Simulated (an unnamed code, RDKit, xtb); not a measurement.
# C5H6BF2N: which of the isomers drawn lies lowest?

A sample of isomers of C5H6BF2N is drawn. Aim: find which of them has the lowest free energy at 298.15 K, then its properties. The sample is small against all isomers, and the most stable one of this formula need not be in it.

Plan: many cheap relaxations first (GFN2-xTB), then density-functional screening, relaxation at B3LYP/def2-SVP, vibrations (at GFN2-xTB) and a final energy. The numbers are computed, not measured.

## (1) Drawing up candidates

Isomers were taken from a list of plausible structures; this is a sample, not all of them. That gives 13 candidates.

```tsv
label	SMILES	spin
c005	C=CC1=N[C@H](B(F)F)C1	singlet
c007	FB(F)Cn1cccc1	singlet
c249	C=C[C@@H]1C=N[C@@H]1B(F)F	singlet
c273	C=C[C@H](CC#N)B(F)F	singlet
c341	C=N[C@@H]1C/C1=C/B(F)F	singlet
c528	C=C(CC#N)CB(F)F	singlet
c622	CC(C)=C(C#N)B(F)F	singlet
c706	[BH3-][N+]#C[C@](F)(C#C)CF	singlet
c831	C=C[C@]1(B(F)F)CC=N1	singlet
c837	N#C[C@@H]1CC[C@@H]1B(F)F	singlet
c944	Cn1ccc(B(F)F)c1	singlet
c982	C=C(CCC#N)B(F)F	singlet
c984	C=C[C@](C)(C#N)B(F)F	singlet
```

Candidates are built by distance geometry, with a force field where one applies, in up to four conformers (letters a to d).

## (2) Search with GFN2-xTB

All 34 starts are relaxed the same way. One of them, c273c (taken from a list of plausible isomers, embedded by distance geometry and UFF), in full:

Contents of start.xyz:

```xyz
15
c273c
C      0.167263     1.565569     0.513359
C     -0.058809     0.259018     0.926812
C      0.507708    -0.882124     0.205198
C     -0.621268    -1.906224    -0.117285
C     -1.518438    -1.359361    -1.178221
B      1.566009    -1.630106     1.263222
F      1.778323    -1.130135     2.549784
F      2.303020    -2.752544     0.791177
N     -2.227306    -0.899775    -1.975691
H      0.773890     1.700066    -0.348915
H     -0.291036     2.389741     1.018376
H     -0.700566     0.164636     1.820320
H      1.042915    -0.604390    -0.646289
H     -1.221808    -2.184549     0.754948
H     -0.154318    -2.834351    -0.557979
```

Command:

```sh
$ xtb start.xyz --gfn 2 --opt
```

The program printed, cut to the lines that bear on the results:

```text
* xtb version 6.7.1
[...]
          :  # basis functions                  42          :
[...]
          :  # electrons                        48          :
[...]
          :  Hamiltonian                  GFN2-xTB          :
[...]
          :  net charge                          0          :
          :  unpaired electrons                  0          :
[...]
   *** convergence criteria satisfied after 13 iterations ***
[...]
   *** GEOMETRY OPTIMIZATION CONVERGED AFTER 65 ITERATIONS ***
[...]
   *** convergence criteria satisfied after 3 iterations ***
[...]
         ::                     SUMMARY                     ::
         :::::::::::::::::::::::::::::::::::::::::::::::::::::
         :: total energy             -27.408102937870 Eh    ::
         :: gradient norm              0.000584446053 Eh/a0 ::
         :: HOMO-LUMO gap              4.337157262733 eV    ::
         ::.................................................::
         :: SCC energy               -27.762833987780 Eh    ::
         :: -> isotropic ES            0.062053778234 Eh    ::
         :: -> anisotropic ES          0.001508941878 Eh    ::
         :: -> anisotropic XC          0.019301729791 Eh    ::
         :: -> dispersion             -0.010246174569 Eh    ::
         :: repulsion energy           0.354731049910 Eh    ::
         :: add. restraining           0.000000000000 Eh    ::
         :: total charge              -0.000000000000 e     ::
         :::::::::::::::::::::::::::::::::::::::::::::::::::::
[...]
        24        2.0000           -0.4205494             -11.4437 (HOMO)
        25                         -0.2611618              -7.1066 (LUMO)
[...]
     #   Z          covCN         q      C6AA      α(0)
     1   6          2.836    -0.090    30.241     9.012
     2   6          2.893    -0.030    28.747     8.791
     3   6          3.782    -0.097    22.364     6.737
     4   6          3.806    -0.056    21.576     6.612
     5   6          1.898     0.117    28.223     8.580
     6   5          2.350     0.524    20.206     8.568
     7   9          0.723    -0.249    11.757     4.049
     8   9          0.723    -0.252    11.794     4.056
     9   7          0.911    -0.230    26.028     7.379
    10   1          0.926     0.052     2.297     2.370
    11   1          0.926     0.055     2.261     2.351
    12   1          0.925     0.043     2.412     2.429
    13   1          0.924     0.064     2.154     2.295
    14   1          0.924     0.078     1.996     2.209
[...]
     #   Z sym  total        # sym  WBO       # sym  WBO       # sym  WBO
 ---------------------------------------------------------------------------
     1   6      3.991 --     2      1.968    10      0.974    11      0.973
     2   6      3.987 --     1      1.968     3      0.982    12      0.966
     3   6      3.990 --     2      0.982     6      0.971    13      0.958
                             4      0.957
     4   6      3.996 --     5      1.053     3      0.957    15      0.946
                            14      0.945
     5   6      3.946 --     9      2.855     4      1.053
     6   5      3.253 --     7      1.093     8      1.088     3      0.971
     7   9      1.190 --     6      1.093
     8   9      1.184 --     6      1.088
     9   7      3.009 --     5      2.855
    10   1      0.997 --     1      0.974
    11   1      0.997 --     1      0.973
[...]
molecular dipole:
                 x           y           z       tot (Debye)
 q only:        0.164      -0.026       0.117
   full:        0.496      -0.282       0.442       1.836
molecular quadrupole (traceless):
[...]
          | TOTAL ENERGY              -27.408102937870 Eh   |
          | GRADIENT NORM               0.000584446053 Eh/α |
          | HOMO-LUMO GAP               4.337157262733 eV   |
           -------------------------------------------------
[...]
```

## (3) Distinct minima at GFN2-xTB

34 of the 34 relaxations converged; 6 ended on a minimum already found. 28 distinct structures remain, the lowest 22 here:

```tsv
label	start	SMILES after	spin	energy (kcal/mol)
c944a	drawn	Cn1ccc(B(F)F)c1	singlet	0.0
c007a	drawn	FB(F)Cn1cccc1	singlet	11.4
c622a	drawn	CC(C)=C(C#N)B(F)F	singlet	39.1
c837b	drawn	N#C[C@@H]1CC[C@@H]1B(F)F	singlet	39.4
c837a	drawn	N#C[C@@H]1CC[C@@H]1B(F)F	singlet	39.4
c528c	drawn	C=C(CC#N)CB(F)F	singlet	46.2
c528a	drawn	C=C(CC#N)CB(F)F	singlet	47.1
c982b	drawn	C=C(CCC#N)B(F)F	singlet	48.0
c982a	drawn	C=C(CCC#N)B(F)F	singlet	48.4
c273c	drawn	C=C[C@H](CC#N)B(F)F	singlet	52.7
c273b	drawn	C=C[C@H](CC#N)B(F)F	singlet	52.8
c984d	drawn	C=C[C@](C)(C#N)B(F)F	singlet	53.5
c273d	drawn	C=C[C@H](CC#N)B(F)F	singlet	53.9
c984c	drawn	C=C[C@](C)(C#N)B(F)F	singlet	54.3
c005d	drawn	C=CC1=N[C@H](B(F)F)C1	singlet	56.9
c005a	drawn	C=CC1=N[C@H](B(F)F)C1	singlet	56.9
c005b	drawn	C=CC1=N[C@H](B(F)F)C1	singlet	57.5
c005c	drawn	C=CC1=N[C@H](B(F)F)C1	singlet	57.6
c341a	drawn	C=N[C@@H]1C/C1=C/B(F)F	singlet	62.4
c249a	drawn	C=C[C@@H]1C=N[C@@H]1B(F)F	singlet	65.1
c831a	drawn	C=C[C@]1(B(F)F)CC=N1	singlet	65.2
c831b	drawn	C=C[C@]1(B(F)F)CC=N1	singlet	65.2
```

## (4) Second filter: single points

A choice of the minima (the low ones first, few conformers of a pattern, up to a cap) and the lowest that fell apart get a single point at r2SCAN-D4/def2-SVP on the tight-binding geometry, and one at HF/STO-3G for comparison. The lowest singlets are also tried as triplets at the same geometry (label ending in t). The first, c944a:

Contents of input.yaml:

```yaml
crystal:
  periodic: [false, false, false]
  atoms:
    - symbol: C
      position_ang: [1.439154, 2.145217, -0.065556]
    - symbol: C
      position_ang: [-0.748118, 1.602123, -1.117141]
    - symbol: C
      position_ang: [-1.711383, 0.650430, -0.970794]
    - symbol: C
      position_ang: [-1.280760, -0.244577, 0.051759]
    - symbol: C
      position_ang: [-0.049084, 0.240439, 0.469005]
    - symbol: B
      position_ang: [-2.008042, -1.476146, 0.584511]
    - symbol: F
      position_ang: [-1.514567, -2.245685, 1.548913]
    - symbol: F
      position_ang: [-3.188494, -1.883129, 0.139490]
    - symbol: N
      position_ang: [0.262194, 1.341438, -0.238087]
    - symbol: H
      position_ang: [1.705057, 2.618636, -1.010200]
    - symbol: H
      position_ang: [2.268847, 1.521310, 0.265126]
    - symbol: H
      position_ang: [1.270977, 2.926484, 0.681208]
    - symbol: H
      position_ang: [-0.698963, 2.443655, -1.779896]
    - symbol: H
      position_ang: [-2.628548, 0.572260, -1.518357]
    - symbol: H
      position_ang: [0.605400, -0.150676, 1.222877]
basis:
  gaussian:
    orbitals: def2-SVP
magnetization:
  spin_polarized: false
  initial_magnetization: 0
hamiltonian:
  xc: {name: r2SCAN}
  dispersion: d4
scf:
  lower_state_search: "off"
```

Command:

```sh
$ dft run input.yaml --threads 4 --pin off --max-ram 7830MiB --events-out events.jsonl --progress --plain --runs-dir runs
```

The program printed, cut to the lines that bear on the results:

```text
Warning: RAYON_NUM_THREADS=4 ignored (pool sized by the plan → 4); use --threads N
Functional definition: r2SCAN
  name "r2SCAN"
[...]
1760 factors; their error is unknown
[...]
mean field -12869.97230225 eV, -472.9627585273 hartree, gradient 1.7e-6 eV, S^2 0.000000; 0 other end points of the search recorded, 0 dependent functions left out
reference -12869.97231360 eV, -472.9627589444 hartree; 33, 33 occupied and 123, 123 virtual orbitals, 1760 factors
Total energy: -12870.07271477 eV, -472.9664486192 hartree
Checks for a lower state left out: stability, starts, cluster_reference, orbital_swaps, neighbouring_geometries, increment
```

Run time: 2.1 s. Hardware: 4 threads of Arm Neoverse V2, shared host; peak memory 0.21 GiB.

Relative energies in kcal/mol, each column from its lowest structure that stays in one piece:

```tsv
label	SMILES	spin	GFN2-xTB	HF/STO-3G	r2SCAN-D4/def2-SVP
c944a	Cn1ccc(B(F)F)c1	singlet	0.0	0.0	0.0
c007a	FB(F)Cn1cccc1	singlet	11.4	9.6	12.5
c622a	CC(C)=C(C#N)B(F)F	singlet	39.1	11.3	20.2
c837b	N#C[C@@H]1CC[C@@H]1B(F)F	singlet	39.4	0.6	34.9
c622at	CC(C)=C(C#N)B(F)F	triplet	–	–	91.7
c944at	Cn1ccc(B(F)F)c1	triplet	–	–	92.9
c007at	FB(F)Cn1cccc1	triplet	–	–	114.5
```

## (5) Third filter: density-functional geometries

3 candidates are relaxed at B3LYP/def2-SVP (chosen among the lowest in one piece). The first, c944a:

input.yaml: that of step 4 with these lines changed.

```diff
@@ -36,9 +36,7 @@
     orbitals: def2-SVP
-magnetization:
-  spin_polarized: false
-  initial_magnetization: 0
 hamiltonian:
-  xc: {name: r2SCAN}
-  dispersion: d4
+  xc: {name: B3LYP}
 scf:
-  lower_state_search: "off"
+  lower_state_search: off
+relax:
+  f_tol: 0.006
```

Command:

```sh
$ dft run input.yaml --threads 4 --pin off --max-ram 7830MiB --events-out events.jsonl --progress --plain --runs-dir runs
```

The program printed, cut to the lines that bear on the results:

```text
Warning: RAYON_NUM_THREADS=4 ignored (pool sized by the plan → 4); use --threads N
[...]
Functional definition: B3LYP
  name "B3LYP"
[...]
1776 factors; integrals over basis functions are off by at most 2.5e-4 eV
[...]
mean field -12876.79665912 eV, -473.2135490163 hartree, gradient 3.0e-6 eV, S^2 0.000000; 0 other end points of the search recorded, 0 dependent functions left out
[...]
reference -12876.79693228 eV, -473.2135590547 hartree; 33, 33 occupied and 123, 123 virtual orbitals, 1776 factors
relax step   1: F+E_penalty+E_count = -12876.79665912 eV  Δ(F+E_penalty+E_count) = +0.000e0 eV  max|allowed force component| = 5.426e-1 eV/Å  Δτ_max = 0.0000 Å  (17 SCF iters, accepted)
[...]
relax step   6: F+E_penalty+E_count = -12876.86555387 eV  Δ(F+E_penalty+E_count) = -4.286e-4 eV  max|allowed force component| = 6.116e-2 eV/Å  Δτ_max = 0.0370 Å  (21 SCF iters, accepted)
[...]
Atom 6 at    -1.432189    -2.303265     1.484398 Å, force     0.000922     0.001415    -0.000483 eV/Å
Atom 7 at    -3.188086    -1.894954     0.124015 Å, force     0.002316     0.001620     0.000294 eV/Å
Atom 8 at     0.253593     1.347701    -0.227092 Å, force     0.002729     0.005412    -0.001682 eV/Å
Atom 9 at     1.945091     2.304983    -1.044119 Å, force    -0.001639    -0.000751     0.004256 eV/Å
Atom 10 at     2.156122     1.623651     0.591477 Å, force    -0.002057     0.003615    -0.002513 eV/Å
Atom 11 at     1.222534     3.130376     0.369433 Å, force     0.001666    -0.004303    -0.002141 eV/Å
Atom 12 at    -0.754968     2.530129    -1.716933 Å, force     0.000438    -0.000286     0.000557 eV/Å
Atom 13 at    -2.705036     0.632432    -1.473197 Å, force     0.000178     0.000430    -0.000138 eV/Å
Atom 14 at     0.652561    -0.210125     1.180364 Å, force    -0.000549     0.000904    -0.001207 eV/Å
Dipole moment:     0.679358     0.714622    -0.120220 e Å
Checks for a lower state left out: stability, starts, cluster_reference, orbital_swaps, neighbouring_geometries, increment
```

Wall time 51 s (4 threads of Arm Neoverse V2, shared host); peak memory 0.44 GiB.

Energy change by step (eV): 0.0000, -0.0592, -0.0657, -0.0683, -0.0685, -0.0689, -0.0691, -0.0693, -0.0698, -0.0700, -0.0697, -0.0701, -0.0702, -0.0702, -0.0704, -0.0704, -0.0704, -0.0704, -0.0704, -0.0705, -0.0705, -0.0705.

After the run. Bond lengths: C2–C3 1.375 Å, C3–C4 1.437 Å, C4–C5 1.395 Å, C4–B6 1.527 Å, B6–F7 1.333 Å, B6–F8 1.331 Å, C1–N9 1.450 Å, C2–N9 1.384 Å, C5–N9 1.362 Å, C1–H10 1.101 Å, C1–H11 1.098 Å, C1–H12 1.102 Å, C2–H13 1.088 Å, C3–H14 1.089 Å, C5–H15 1.089 Å. Some angles: C2–C3–C4 107.8°, C3–C2–N9 108.3°, C3–C4–C5 105.7°, C3–C4–B6 128.5°, C5–C4–B6 125.8°, C4–C5–N9 109.3°, C4–B6–F7 121.9°, C4–B6–F8 122.2°, F7–B6–F8 116.0°, C1–N9–C2 125.0°.

## (6) After refinement

```tsv
label	spin	r2SCAN-D4/def2-SVP (kcal/mol)	B3LYP/def2-SVP, relaxed (kcal/mol)	time
c944a	singlet	0.0	0.0	51 s
c007a	singlet	12.5	12.4	29 s
c622a	singlet	20.2	15.5	1.7 min
```

c944a: Bond lengths: C2–C3 1.375 Å, C3–C4 1.437 Å, C4–C5 1.395 Å, C4–B6 1.527 Å, B6–F7 1.333 Å, B6–F8 1.331 Å, C1–N9 1.450 Å, C2–N9 1.384 Å, C5–N9 1.362 Å, C1–H10 1.101 Å, C1–H11 1.098 Å, C1–H12 1.102 Å, C2–H13 1.088 Å, C3–H14 1.089 Å, C5–H15 1.089 Å. Some angles: C2–C3–C4 107.8°, C3–C2–N9 108.3°, C3–C4–C5 105.7°, C3–C4–B6 128.5°, C5–C4–B6 125.8°, C4–C5–N9 109.3°, C4–B6–F7 121.9°, C4–B6–F8 122.2°, F7–B6–F8 116.0°, C1–N9–C2 125.0°.

c007a: Bond lengths: C2–C3 1.383 Å, C3–C4 1.424 Å, C4–C5 1.383 Å, C1–B6 1.578 Å, B6–F7 1.316 Å, B6–F8 1.324 Å, C1–N9 1.451 Å, C2–N9 1.376 Å, C5–N9 1.376 Å, C1–H10 1.105 Å, C1–H11 1.105 Å, C2–H12 1.089 Å, C3–H13 1.089 Å, C4–H14 1.089 Å, C5–H15 1.089 Å. Some angles: C2–C3–C4 107.2°, C3–C2–N9 108.4°, C3–C4–C5 107.1°, C4–C5–N9 108.4°, C1–B6–F7 123.0°, C1–B6–F8 119.5°, F7–B6–F8 117.5°, B6–C1–N9 115.8°, C1–N9–C2 125.4°, C1–N9–C5 125.4°.

c622a: Bond lengths: C1–C2 1.503 Å, C2–C3 1.502 Å, C2–C4 1.372 Å, C4–C5 1.440 Å, C4–B6 1.560 Å, B6–F7 1.320 Å, B6–F8 1.327 Å, C5–N9 1.162 Å, C1–H10 1.097 Å, C1–H11 1.104 Å, C1–H12 1.104 Å, C3–H13 1.093 Å, C3–H14 1.104 Å, C3–H15 1.104 Å. Some angles: C1–C2–C3 114.2°, C1–C2–C4 122.0°, C3–C2–C4 123.8°, C2–C4–C5 118.9°, C2–C4–B6 127.0°, C5–C4–B6 114.1°, C4–C5–N9 178.6°, C4–B6–F7 119.9°, C4–B6–F8 123.9°, F7–B6–F8 116.2°.

## (7) Are they minima? Harmonic frequencies

The lowest few in one piece go on as finalists. In this search the thermal terms come from GFN2-xTB at its own nearest minimum. The first, c944a:

Contents of start.xyz:

```xyz
15
c944a
C      1.453843     2.146767    -0.071182
C     -0.794005     1.648266    -1.080126
C     -1.759443     0.679359    -0.936007
C     -1.293736    -0.260531     0.046565
C     -0.042443     0.204607     0.451789
B     -1.990167    -1.517617     0.563473
F     -1.432189    -2.303265     1.484398
F     -3.188086    -1.894954     0.124015
N      0.253593     1.347701    -0.227092
H      1.945091     2.304983    -1.044119
H      2.156122     1.623651     0.591477
H      1.222534     3.130376     0.369433
H     -0.754968     2.530129    -1.716933
H     -2.705036     0.632432    -1.473197
H      0.652561    -0.210125     1.180364
```

Command:

```sh
$ xtb start.xyz --gfn 2 --ohess tight
```

The program printed, cut to the lines that bear on the results:

```text
* xtb version 6.7.1
[...]
          :  # basis functions                  42          :
[...]
          :  # electrons                        48          :
[...]
          :  Hamiltonian                  GFN2-xTB          :
[...]
          :  net charge                          0          :
          :  unpaired electrons                  0          :
[...]
   *** convergence criteria satisfied after 12 iterations ***
[...]
   *** GEOMETRY OPTIMIZATION CONVERGED AFTER 8 ITERATIONS ***
[...]
   *** convergence criteria satisfied after 3 iterations ***
[...]
         ::                     SUMMARY                     ::
         :::::::::::::::::::::::::::::::::::::::::::::::::::::
         :: total energy             -27.492258390837 Eh    ::
         :: gradient norm              0.000082969559 Eh/a0 ::
         :: HOMO-LUMO gap              4.021836599215 eV    ::
         ::.................................................::
         :: SCC energy               -27.806275250823 Eh    ::
         :: -> isotropic ES            0.058892713460 Eh    ::
         :: -> anisotropic ES          0.001780575196 Eh    ::
         :: -> anisotropic XC          0.004292428370 Eh    ::
         :: -> dispersion             -0.010478874347 Eh    ::
         :: repulsion energy           0.314016859986 Eh    ::
         :: add. restraining           0.000000000000 Eh    ::
         :: total charge               0.000000000000 e     ::
         :::::::::::::::::::::::::::::::::::::::::::::::::::::
[...]
        24        2.0000           -0.3870650             -10.5326 (HOMO)
        25                         -0.2392652              -6.5107 (LUMO)
[...]
molecular dipole:
                 x           y           z       tot (Debye)
 q only:        1.393       1.599      -0.349
   full:        1.489       1.636      -0.314       5.679
molecular quadrupole (traceless):
[...]
          | TOTAL ENERGY              -27.492258390838 Eh   |
          | TOTAL ENTHALPY            -27.375269492717 Eh   |
          | TOTAL FREE ENERGY         -27.419570723160 Eh   |
          | GRADIENT NORM               0.000082940022 Eh/α |
[...]
```

## (8) Thermal terms of the finalists

As xtb prints them, at 298.15 K, with its own treatment of low modes:

```tsv
label	SMILES	spin	lowest mode (cm⁻¹)	zero-point (kcal/mol)	G − E (kcal/mol)
c944a	Cn1ccc(B(F)F)c1	singlet	42	67.3	45.6
c007a	FB(F)Cn1cccc1	singlet	16i	67.0	45.5
c622a	CC(C)=C(C#N)B(F)F	singlet	84i	65.4	43.2
```

c622a, c007a keep an imaginary mode, so the thermal terms were not taken at a true minimum.

## (9) Last filter: a higher level

Single points at CCSD(T)/def2-SVP + MP2/def2-TZVPP - MP2/def2-SVP on the refined geometries decide the order.

c944a, CCSD(T)/def2-SVP:

Contents of input.yaml:

```yaml
basis:
  gaussian:
    orbitals: def2-SVP
crystal:
  periodic: [false, false, false]
  atoms:
    - {symbol: C, position_ang: [1.453843, 2.146767, -0.071182]}
    - {symbol: C, position_ang: [-0.794005, 1.648266, -1.080126]}
    - {symbol: C, position_ang: [-1.759443, 0.679359, -0.936007]}
    - {symbol: C, position_ang: [-1.293736, -0.260531, 0.046565]}
    - {symbol: C, position_ang: [-0.042443, 0.204607, 0.451789]}
    - {symbol: B, position_ang: [-1.990167, -1.517617, 0.563473]}
    - {symbol: F, position_ang: [-1.432189, -2.303265, 1.484398]}
    - {symbol: F, position_ang: [-3.188086, -1.894954, 0.124015]}
    - {symbol: N, position_ang: [0.253593, 1.347701, -0.227092]}
    - {symbol: H, position_ang: [1.945091, 2.304983, -1.044119]}
    - {symbol: H, position_ang: [2.156122, 1.623651, 0.591477]}
    - {symbol: H, position_ang: [1.222534, 3.130376, 0.369433]}
    - {symbol: H, position_ang: [-0.754968, 2.530129, -1.716933]}
    - {symbol: H, position_ang: [-2.705036, 0.632432, -1.473197]}
    - {symbol: H, position_ang: [0.652561, -0.210125, 1.180364]}
correlation:
  method: ccsd_t
  frozen_orbitals: {B: 1, C: 1, H: 0, F: 1, "N": 1}
```

Command:

```sh
$ dft run input.yaml --threads 4 --pin off --max-ram 7830MiB --events-out events.jsonl --progress --plain --runs-dir runs
```

The program printed, cut to the lines that bear on the results:

```text
Warning: RAYON_NUM_THREADS=4 ignored (pool sized by the plan → 4); use --threads N
Functional definition: HF
  name "HF"
[...]
1581 factors; integrals over basis functions are off by at most 1.2e-3 eV
[...]
mean field -12806.20887481 eV, -470.6194957889 hartree, gradient 1.8e-6 eV, S^2 0.000000; 0 other end points of the search recorded, 0 dependent functions left out
9 core orbitals not correlated: weight in the atoms' cores, before any rotation towards them, 1.000 or more for the frozen orbitals, at most 0.000 for the correlated occupied ones
reference -12806.20887481 eV, -470.6194957889 hartree; 24, 24 occupied and 123, 123 virtual orbitals, 1581 factors
second order -34.59414544 eV of doubles, -0.00000000 eV of singles
cycle   1  -34.73716416 eV  change   -1.4e-1 eV  update   1.4e-1
[...]
cycle  10  -35.78984702 eV  change   -1.3e-5 eV  update   1.8e-5
perturbative correction -1.19982485 eV, -0.0440927498 hartree
Total energy: -12843.19854667 eV, -471.9788411575 hartree
```

Run time: 56 s. Hardware: 4 threads of Arm Neoverse V2, shared host; peak memory 1.7 GiB.

(Part 1 of 2 ends here.)
